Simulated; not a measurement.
**Ce (dhcp): the equilibrium volume**

Method: DFT PBE, scalar-relativistic, plane waves, PAW.

## Step 1: The structure to begin with

It takes space group P6_3/mmc (No. 194, hexagonal). Conventional cell: a = 3.667 Å, b = 3.667 Å, c = 11.798 Å, α = 90.00°, β = 90.00°, γ = 120.00°. Around Ce (site symmetry -3m) lie 12 Ce at 3.63 to 3.67 Å. Ce (site symmetry -6m2) has 12 Ce at 3.63 to 3.67 Å as nearest neighbours.

Structure file:

```cif
data_structure
_symmetry_space_group_name_H-M 'P 1'
_symmetry_Int_Tables_number 1
_cell_length_a 3.6669
_cell_length_b 3.6669
_cell_length_c 11.7983
_cell_angle_alpha 90.000
_cell_angle_beta 90.000
_cell_angle_gamma 120.000
_cell_volume 137.39
loop_
_atom_site_label
_atom_site_type_symbol
_atom_site_fract_x
_atom_site_fract_y
_atom_site_fract_z
_atom_site_occupancy
Ce1 Ce 0.00000 0.00000 0.00000 1
Ce2 Ce 0.00000 0.00000 0.50000 1
Ce3 Ce 0.33333 0.66667 0.25000 1
Ce4 Ce 0.66667 0.33333 0.75000 1
```

The moments start at Ce 1.00 μB.

## Step 2: Relaxing cell and atoms

File input.yaml:

```yaml
crystal:
  lattice:
    - [3.6669042769, 0.0, 0.0]
    - [-1.8334521384, 3.175632257, 0.0]
    - [0.0, 0.0, 11.7982888272]
  atoms:
    - { symbol: Ce, position: [0.0, 0.0, 0.0], spin: 1.0 }
    - { symbol: Ce, position: [0.0, 0.0, 0.5], spin: 1.0 }
    - { symbol: Ce, position: [0.3333333333, 0.6666666667, 0.25], spin: 1.0 }
    - { symbol: Ce, position: [0.6666666667, 0.3333333333, 0.75], spin: 1.0 }
basis:
  ecutwfc: 420
  ecutrho_ratio: 4
kpoints:
  mp_grid: { grid: [14, 14, 4] }
hamiltonian:
  xc: pbe
scf:
  occupations: { method: gaussian, width: 0.05 }
output:
  forces: true
  stress: true
  eigenvalues: true
  populations: true
magnetization:
  spin_polarized: true
relax:
  f_tol: 0.01
  max_steps: 60
  cell: { stress_tol: 0.04 }
```

**Question.** How long does this run take on 2 threads of an Arm CPU, shared host, and how much memory does it need?

About 5.3 min, with a peak of 1.1 GiB.
